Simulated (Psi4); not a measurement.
# AlNH3OF (SMILES [NH2][Al]([OH])[F]): TPSSh/cc-pVDZ

What is the energy change on altering one bond length of AlNH3OF at TPSSh/cc-pVDZ? 

The results are computed with Psi4 1.11.

## (1) The structure to begin with

AlNH3OF: 7 atoms, total charge 0, spin state singlet. SMILES: `[NH2][Al]([OH])[F]`. The coordinates come from a PBE0-D4/def2-TZVP relaxation. This is one conformer, not always the lowest.

Bond lengths: N1–Al2 1.755 Å, Al2–O3 1.685 Å, Al2–F4 1.644 Å, N1–H5 1.006 Å, N1–H6 1.006 Å, O3–H7 0.954 Å. Angles: N1–Al2–O3 124.9°, N1–Al2–F4 118.1°, O3–Al2–F4 117.0°, Al2–N1–H5 123.7°, Al2–N1–H6 125.7°, Al2–O3–H7 124.9°, H5–N1–H6 110.6°.

## (2) The energy at TPSSh/cc-pVDZ

alfh3no.inp

```
memory 2200 MB

molecule geom {
  N     -0.569800     0.926800    -0.530800
  Al    -0.133300    -0.630000     0.151800
  O      1.368400    -1.004200     0.819000
  F     -1.265600    -1.822100     0.146500
  H     -1.473200     1.130200    -0.925100
  H      0.029600     1.732300    -0.586700
  H      2.105200    -0.401000     0.879500
  symmetry c1
}

set globals {
  basis cc-pVDZ
  reference rks
  puream true
  e_convergence 1e-09
  d_convergence 1e-08
  scf_type pk
  dft_radial_points 99
  dft_spherical_points 590
}

e, wfn = energy("tpssh", return_wfn=True)
oeprop(wfn, "LOWDIN_CHARGES", "QUADRUPOLE", "WIBERG_LOWDIN_INDICES")
```

The run is started by

```bash
$ psi4 -i alfh3no.inp -o alfh3no.out -n 1
```

alfh3no.out:

```text
Psi4 1.11 release

   => Loading Basis Set <=

    Name: CC-PVDZ
    Role: ORBITAL
    Keyword: BASIS

         ---------------------------------------------------------
                                   SCF
                              RKS Reference
                        1 Threads,   2098 MiB Core
         ---------------------------------------------------------

  ==> Geometry <==

    Molecular point group: c1
    Full point group: C1

    Geometry (in Angstrom), charge = 0, multiplicity = 1:

       Center              X                  Y                   Z               Mass
    ------------   -----------------  -----------------  -----------------  -----------------
         N           -0.404413682865     1.587783717445    -0.681541865589    14.003074004430
         AL           0.032086317135     0.030983717445     0.001058134411    26.981538530000
         O            1.533786317135    -0.343216282555     0.668258134411    15.994914619570
         F           -1.100213682865    -1.161116282555    -0.004241865589    18.998403162730
         H           -1.307813682865     1.791183717445    -1.075841865589     1.007825032230
         H            0.194986317135     2.393283717445    -0.737441865589     1.007825032230
         H            2.270586317135     0.259983717445     0.728758134411     1.007825032230

  Running in c1 symmetry.

  Rotational constants: A =      0.22055  B =      0.20745  C =      0.10690 [cm^-1]
  Rotational constants: A =   6611.77725  B =   6219.08891  C =   3204.71204 [MHz]
  Nuclear repulsion =  160.681135521526329

  Charge       = 0
  Multiplicity = 1
  Electrons    = 40
  Nalpha       = 20
  Nbeta        = 20

  ==> Algorithm <==

  SCF Algorithm Type is PK.
  DIIS enabled.
  MOM disabled.
  Fractional occupation disabled.
  Guess Type is SAD.
  Energy threshold   = 1.00e-09
  Density threshold  = 1.00e-08
  Integral threshold = 1.00e-12

  ==> Primary Basis <==

  Basis Set: CC-PVDZ
    Blend: CC-PVDZ
    Number of shells: 35
    Number of basis functions: 75
    Number of Cartesian functions: 79
    Spherical Harmonics?: true
    Max angular momentum: 2

  ==> DFT Potential <==

   => LibXC <=

    Version 7.1.2

   => Composite Functional: TPSSH <=

    TPSSh Hyb-GGA Exchange-Correlation Functional

    Deriv               =              1
    GGA                 =           TRUE
    Meta                =           TRUE

    Exchange Hybrid     =           TRUE
    MP2 Hybrid          =          FALSE

   => Exchange Functionals <=

    0.9000   Tao, Perdew, Staroverov & Scuseria

   => Exact (HF) Exchange <=

    0.1000               HF

   => Correlation Functionals <=

    1.0000   Tao, Perdew, Staroverov & Scuseria

   => LibXC Density Thresholds  <==

    XC_HYB_MGGA_XC_TPSSH:  1.00E-15

   => Molecular Quadrature <=

    Radial Scheme          =       TREUTLER
    Pruning Scheme         =           NONE
    Nuclear Scheme         =       TREUTLER

    Blocking Scheme        =         OCTREE
    BS radius alpha        =              1
    Pruning alpha          =              1
    Radial Points          =             99
    Spherical Points       =            590
    Total Points           =         391249
    Total Blocks           =           2827
    Max Points             =            256
    Max Functions          =             75
    Weights Tolerance      =       1.00E-15

  ==> Integral Setup <==

  Using in-core PK algorithm.
   Calculation information:
      Number of atoms:                   7
      Number of AO shells:              35
      Number of primitives:            131
      Number of atomic orbitals:        79
      Number of basis functions:        75

      Integral cutoff                 1.00e-12
      Number of threads:                 1

  Performing in-core PK
  Using 8125350 doubles for integral storage.
  We computed 188762 shell quartets total.
  Whereas there are 198765 unique shell quartets.

  ==> DiskJK: Disk-Based J/K Matrices <==

    J tasked:                  Yes
    K tasked:                  Yes
    wK tasked:                  No
    Memory [MiB]:              241
    Schwarz Cutoff:          1E-12

  Cached 50.0% of DFT collocation blocks in 0.807 [GiB].

  Minimum eigenvalue in the overlap matrix is 1.5518661231E-02.
  Reciprocal condition number of the overlap matrix is 3.4325959791E-03.
    Using symmetric orthogonalization.

  ==> Pre-Iterations <==

  SCF Guess: Superposition of Atomic Densities via on-the-fly atomic UHF (no occupation information).

   -------------------------
    Irrep   Nso     Nmo
   -------------------------
     A         75      75
   -------------------------
    Total      75      75
   -------------------------

  ==> Iterations <==

                        Total Energy        Delta E     RMS |[F,P]|

   @RKS iter SAD:  -473.37196950675497   -4.73372e+02   0.00000e+00
   @RKS iter   1:  -473.69713707603154   -3.25168e-01   1.53464e-02 DIIS/ADIIS
   @RKS iter   2:  -472.78146835924002    9.15669e-01   2.36734e-02 DIIS/ADIIS
   @RKS iter   3:  -474.21422093540235   -1.43275e+00   1.36098e-03 DIIS/ADIIS
   @RKS iter   4:  -474.21618468165906   -1.96375e-03   1.20662e-03 DIIS/ADIIS
   @RKS iter   5:  -474.21900020675167   -2.81553e-03   2.52655e-04 DIIS/ADIIS
   @RKS iter   6:  -474.21915685194080   -1.56645e-04   4.51052e-05 DIIS
   @RKS iter   7:  -474.21915782496364   -9.73023e-07   3.65083e-05 DIIS
   @RKS iter   8:  -474.21916092392411   -3.09896e-06   2.68490e-06 DIIS
   @RKS iter   9:  -474.21916093879156   -1.48675e-08   2.23436e-07 DIIS
   @RKS iter  10:  -474.21916093891110   -1.19542e-10   3.45100e-08 DIIS
   @RKS iter  11:  -474.21916093891332   -2.21689e-12   3.82687e-09 DIIS
  Energy and wave function converged.

  ==> Post-Iterations <==

   Electrons on quadrature grid:
      Ntotal   =   40.0000005285 ; deviation = 5.285e-07

    Orbital Energies [Eh]
    ---------------------

    Doubly Occupied:

       1A    -55.939081     2A    -24.566793     3A    -19.052139
       4A    -14.238209     5A     -4.097812     6A     -2.643909
       7A     -2.641051     8A     -2.639316     9A     -1.107371
      10A     -0.953587    11A     -0.811552    12A     -0.487502
      13A     -0.463565    14A     -0.421522    15A     -0.387206
      16A     -0.365190    17A     -0.354203    18A     -0.312286
      19A     -0.300498    20A     -0.243566

    Virtual:

      21A     -0.016317    22A      0.029917    23A      0.066239
      24A      0.074076    25A      0.120260    26A      0.129149
      27A      0.158465    28A      0.223812    29A      0.263183
      30A      0.306293    31A      0.319422    32A      0.344713
      33A      0.365168    34A      0.451464    35A      0.565250
      36A      0.576118    37A      0.626709    38A      0.705842
      39A      0.751740    40A      0.796333    41A      0.893371
      42A      0.970881    43A      1.006230    44A      1.108668
      45A      1.155062    46A      1.244503    47A      1.245683
      48A      1.294659    49A      1.331916    50A      1.374874
      51A      1.420227    52A      1.492303    53A      1.504042
      54A      1.683202    55A      1.798144    56A      1.948816
      57A      2.011910    58A      2.075721    59A      2.131938
      60A      2.150042    61A      2.251503    62A      2.363677
      63A      2.423453    64A      2.651613    65A      2.756438
      66A      2.801233    67A      2.926912    68A      2.963346
      69A      2.987556    70A      3.604213    71A      3.619394
      72A      3.624662    73A      3.656507    74A      3.703043
      75A      3.724942

    Final Occupation by Irrep:
              A
    DOCC [    20 ]
    NA   [    20 ]
    NB   [    20 ]

  @RKS Final Energy:  -474.21916093891332

   => Energetics <=

    Nuclear Repulsion Energy =            160.6811355215263291
    One-Electron Energy =                -977.3878867568355417
    Two-Electron Energy =                 384.0189882118237961
    DFT Exchange-Correlation Energy =     -41.5313979154279309
    Empirical Dispersion Energy =           0.0000000000000000
    VV10 Nonlocal Energy =                  0.0000000000000000
    Total Energy =                       -474.2191609389133191

Computation Completed

Properties will be evaluated at   0.000000,   0.000000,   0.000000 [a0]

Properties computed using the SCF density matrix

 Multipole Moments:

 ------------------------------------------------------------------------------------
     Multipole            Electronic (a.u.)      Nuclear  (a.u.)        Total (a.u.)
 ------------------------------------------------------------------------------------

 L = 1.  Multiply by 2.5417464519 to convert [e a0] to [Debye]
 Dipole X            :         -1.6328686            2.1020419            0.4691734
 Dipole Y            :         -3.9510520            5.2268855            1.2758335
 Dipole Z            :          0.7458707           -1.0084989           -0.2626282
 Magnitude           :                                                    1.3845030

 ------------------------------------------------------------------------------------

	total time  =         29 seconds =       0.48 minutes

Properties will be evaluated at   0.000000,   0.000000,   0.000000 [a0]
OEProp: No title given, name of density matrix used for the following properties is 'SCF density'

 Multipole Moments:

 ------------------------------------------------------------------------------------
     Multipole            Electronic (a.u.)      Nuclear  (a.u.)        Total (a.u.)
 ------------------------------------------------------------------------------------

 L = 1.  Multiply by 2.5417464519 to convert [e a0] to [Debye]
 Dipole X            :         -1.6328686            2.1020419            0.4691734
 Dipole Y            :         -3.9510520            5.2268855            1.2758335
 Dipole Z            :          0.7458707           -1.0084989           -0.2626282
 Magnitude           :                                                    1.3845030

 L = 2.  Multiply by 1.3450342976 to convert [e a0^2] to [Debye ang]
 Quadrupole XX       :       -154.2483594          134.9020823          -19.3462771
 Quadrupole XY       :         -5.1425071            5.4224224            0.2799154
 Quadrupole XZ       :        -46.4433664           46.7433007            0.2999343
 Quadrupole YY       :       -162.4027524          141.9131019          -20.4896505
 Quadrupole YZ       :         46.0640957          -45.9509017            0.1131939
 Quadrupole ZZ       :        -52.7232052           32.3415908          -20.3816144
 Traceless XX        :        -31.1235871           31.8498239            0.7262369
 Traceless YY        :        -39.2779801           38.8608436           -0.4171365
 Traceless ZZ        :         70.4015671          -70.7106675           -0.3091004

 ------------------------------------------------------------------------------------
  Lowdin Charges: (a.u.)
   Center  Symbol    Alpha    Beta     Spin     Total
       1     N     3.55516  3.55516  0.00000 -0.11032
       2    AL     6.41967  6.41967  0.00000  0.16065
       3     O     4.05271  4.05271  0.00000 -0.10543
       4     F     4.56688  4.56688  0.00000 -0.13375
       5     H     0.46780  0.46780  0.00000  0.06441
       6     H     0.47053  0.47053  0.00000  0.05894
       7     H     0.46725  0.46725  0.00000  0.06550

  Total alpha = 20.00000, Total beta = 20.00000, Total charge = -0.00000

  Wiberg Bond Indices using Orthogonal Lowdin Orbitals:

  Irrep: 1 Size: 7 x 7

                 1                   2                   3                   4                   5

    1     0.00000000000000     1.47513927379468     0.02917737128855     0.02286551105982     1.03410943313801
    2     1.47513927379468     0.00000000000000     1.54750548462064     1.50925602265857     0.09153253447495
    3     0.02917737128855     1.54750548462064     0.00000000000000     0.01876480274745     0.00478079344621
    4     0.02286551105982     1.50925602265857     0.01876480274745     0.00000000000000     0.00278277669869
    5     1.03410943313801     0.09153253447495     0.00478079344621     0.00278277669869     0.00000000000000
    6     1.03948543075897     0.08961050086523     0.00290199528701     0.00416685541449     0.04965813286492
    7     0.00349223248726     0.09685775934390     1.15310057011994     0.00391633147053     0.00026501111395

                 6                   7

    1     1.03948543075897     0.00349223248726
    2     0.08961050086523     0.09685775934390
    3     0.00290199528701     1.15310057011994
    4     0.00416685541449     0.00391633147053
    5     0.04965813286492     0.00026501111395
    6     0.00000000000000     0.00017214520005
    7     0.00017214520005     0.00000000000000

  Atomic Valences:

 #  #
 Irrep: 1
      1:    3.604269252527294
      2:    4.809901575757985
      3:    2.756231017509794
      4:    1.561752300049555
      5:    1.183128681736742
      6:    1.185995060390677
      7:    1.257804049735625

    Psi4 run time: 0:00:29.17
```

Run time: 31 s. Hardware: 1 thread of Intel Xeon Platinum 8488C (Sapphire Rapids), shared host; peak memory 1.2 GiB.

[end of part 1 of 2]
